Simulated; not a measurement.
# singlet GaHClO− at 6 levels

Aim: a comparison of 6 runs (B3LYP/6-31G*, B3LYP/def2-SVPD, wB97M-V/def2-SVPD, RPA@PBE0/def2-SVPD, MP2/def2-SVPD) of singlet GaHClO−. 

The calculation is run with an electronic-structure code.

70 further runs of the same task are left out: 1 that didn't finish, 69 set aside as unsound or not needed. Runs told in other sessions of the task aren't counted.

### 1 Starting point

The species is GaHClO− (4 atoms), meant as a singlet with charge -1. SMILES of the parent species: `[O][GaH][Cl]`. Geometry: relaxed at PBE0-D4/def2-TZVP. That shape belongs to the parent species and isn't relaxed for this state.

Bond lengths: O1–Ga2 1.796 Å, Ga2–Cl3 2.128 Å, Ga2–H4 1.543 Å. Angles: O1–Ga2–Cl3 112.7°, O1–Ga2–H4 122.7°, Cl3–Ga2–H4 124.6°.

### 2 The energy at B3LYP/6-31G(d) (spherical functions) (run 1)

molecule.yaml reads:

```yaml
crystal:
  periodic: [false, false, false]
  atoms:
    - symbol: O
      position_ang: [-1.739800, -0.117700, -0.212200]
    - symbol: Ga
      position_ang: [0.030900, 0.144300, -0.061200]
    - symbol: Cl
      position_ang: [1.050700, -1.557300, 0.708800]
    - symbol: H
      position_ang: [0.713700, 1.470500, -0.455700]
basis:
  gaussian: {orbitals: 6-31G_st_-spherical.json}
total_charge: -1
hamiltonian: {xc: {name: B3LYP}}
accuracy: high
output: {orbitals: {seedname: orbitals}}
```

The basis set 6-31G* is read from a file made from the Basis Set Exchange's data (not shown).

Command:

```bash
$ dft run molecule.yaml --threads 1 --pin off --max-ram 3480MiB --events-out events.jsonl --progress --plain --runs-dir runs
```

The program printed:

```text
Warning: RAYON_NUM_THREADS=1 ignored (pool sized by the plan → 1); use --threads N
Functional definition: B3LYP
  name "B3LYP"
  parameter a0 = 0.2
  parameter ax = 0.72
  parameter ac = 0.81
  exchange = (1 - a0 - ax)*slater_x + ax*b88_x + a0*exact_x
  correlation = (1 - ac)*vwn_rpa_c + ac*lyp_c
1300 factors; integrals over basis functions are off by at most 4.0e-9 eV
mean field evaluation 1: about -66955.7086 eV, gradient 4.2e1 eV
mean field evaluation 2: about -66853.4144 eV, gradient 1.8e2 eV
mean field evaluation 4: about -66959.2348 eV, gradient 1.1e1 eV
mean field evaluation 8: about -66959.3930 eV, gradient 6.3e-1 eV
mean field evaluation 16: about -66959.4451 eV, gradient 1.4e-4 eV
mean field -66959.44509069 eV, -2460.7142203408 hartree, gradient 4.5e-8 eV, S^2 0.000000; 0 other end points of the search recorded, 0 dependent functions left out
reference -66959.44512388 eV, -2460.7142215605 hartree; 29, 29 occupied and 37, 37 virtual orbitals, 1300 factors
Total energy: -66959.44512388 eV, -2460.7142215605 hartree
```

It took 4.8 s on 1 thread of Arm Neoverse V2, shared host; peak memory 0.19 GiB.

### 3 A single-point energy at B3LYP/6-31G(d) (Cartesian functions) (run 2)

input.yaml reads:

```yaml
crystal:
  periodic: [false, false, false]
  atoms:
    - {symbol: O, position_ang: [-1.739800, -0.117700, -0.212200]}
    - {symbol: Ga, position_ang: [0.030900, 0.144300, -0.061200]}
    - {symbol: Cl, position_ang: [1.050700, -1.557300, 0.708800]}
    - {symbol: H, position_ang: [0.713700, 1.470500, -0.455700]}
basis:
  gaussian:
    orbitals: "6-31G*"
total_charge: -1
hamiltonian:
  xc: {name: B3LYP}
accuracy: high
output: {orbitals: {seedname: orbitals}}
```

Command:

```bash
$ dft run input.yaml --threads 1 --pin off --max-ram 3480MiB --events-out events.jsonl --progress --plain --runs-dir runs
```

The program printed, cut to the lines that bear on the results:

```text
Warning: RAYON_NUM_THREADS=1 ignored (pool sized by the plan → 1); use --threads N
[... 7 set-up lines as earlier in the session ...]
1318 factors; integrals over basis functions are off by at most 4.6e-9 eV
mean field evaluation 1: about -66956.0278 eV, gradient 4.2e1 eV
mean field evaluation 2: about -66853.5054 eV, gradient 1.8e2 eV
mean field evaluation 4: about -66959.5245 eV, gradient 1.1e1 eV
mean field evaluation 8: about -66959.6887 eV, gradient 6.8e-1 eV
mean field evaluation 16: about -66959.7270 eV, gradient 2.1e-4 eV
mean field -66959.72702762 eV, -2460.7245813320 hartree, gradient 5.3e-8 eV, S^2 0.000000; 0 other end points of the search recorded, 0 dependent functions left out
reference -66959.72706089 eV, -2460.7245825545 hartree; 29, 29 occupied and 42, 42 virtual orbitals, 1318 factors
Total energy: -66959.72706089 eV, -2460.7245825545 hartree
```

Run time: 5.7 s. Hardware: 1 thread of Arm Neoverse V2, shared host; peak memory 0.2 GiB.

Runs 3 to 5 aren't shown in full; the table further down has their settings and results.

### 4 A single-point energy at MP2/def2-SVPD (run 6)

input.yaml: that of step 3 with these lines changed.

```diff
@@ -8,8 +8,6 @@
 basis:
-  gaussian:
-    orbitals: "6-31G*"
+  gaussian: {orbitals: def2-SVPD}
 total_charge: -1
-hamiltonian:
-  xc: {name: B3LYP}
+magnetization: {spin_polarized: false, initial_magnetization: 0}
+correlation: {method: mp2, frozen_orbitals: {Cl: 5, Ga: 9, H: 0, O: 1}}
 accuracy: high
-output: {orbitals: {seedname: orbitals}}
```

Command:

```bash
$ dft run input.yaml --threads 1 --pin off --max-ram 3480MiB --events-out events.jsonl --progress --plain --runs-dir runs
```

The program printed:

```text
Warning: RAYON_NUM_THREADS=1 ignored (pool sized by the plan → 1); use --threads N
Functional definition: HF
  name "HF"
  exchange = exact_x
  correlation = 0
1790 factors; integrals over basis functions are off by at most 3.9e-9 eV
mean field evaluation 1: about -66877.1739 eV, gradient 3.4e1 eV
mean field evaluation 2: about -66877.2218 eV, gradient 3.4e1 eV
mean field evaluation 4: about -66880.1998 eV, gradient 3.0e0 eV
mean field evaluation 8: about -66880.2410 eV, gradient 1.6e-1 eV
mean field evaluation 16: about -66880.2413 eV, gradient 2.4e-8 eV
mean field -66880.24133038 eV, -2457.8035358357 hartree, gradient 2.4e-8 eV, S^2 0.000000; 0 other end points of the search recorded, 0 dependent functions left out
15 core orbitals not correlated: weight in the atoms' cores, before any rotation towards them, 1.000 or more for the frozen orbitals, at most 0.000 for the correlated occupied ones
reference -66880.24133038 eV, -2457.8035358357 hartree; 14, 14 occupied and 67, 67 virtual orbitals, 1790 factors
second order -16.25333563 eV of doubles, -0.00000000 eV of singles
Total energy: -66896.49466601 eV, -2458.4008349031 hartree
```

Wall time 3.9 s (1 thread of Arm Neoverse V2, shared host); peak memory 0.27 GiB.

### 5 All runs side by side

```
run                               level  Cartesian functions  frozen core orbitals   energy (Eh)  HOMO energy (eV)  LUMO energy (eV)  HOMO–LUMO gap (eV)  wall time
  1  B3LYP/6-31G* (spherical functions)                   no                     –  -2460.714222             -0.19              4.29                4.48      4.8 s
  2  B3LYP/6-31G* (Cartesian functions)                  yes                     –  -2460.724583             -0.20              4.28                4.48      5.7 s
  3                     B3LYP/def2-SVPD                   no                     –  -2460.599050             -0.73              3.59                4.32      8.4 s
  4                   wB97M-V/def2-SVPD                   no                     –  -2460.387566             -3.31              4.39                7.71       69 s
  5                  RPA@PBE0/def2-SVPD                   no                    15  -2458.565188                 –                 –                   –       15 s
  6                       MP2/def2-SVPD                   no                    15  -2458.400835                 –                 –                   –      3.9 s
```

### 6 Outcome

```
                                           quantity           value
                                run 6: total energy  -2458.40083 Eh
run 6: correlation energy (15 core orbitals frozen)      -597.3 mEh
```

Over runs 1, 2, 3, 4 the HOMO–LUMO gap runs from 4.32 eV (B3LYP/def2-SVPD) to 7.71 eV (wB97M-V/def2-SVPD). The empty levels of an anion lie above zero and hang on the basis. Totals of different functionals can't be ranked against each other. All runs together took 1.8 min, the longest 69 s.
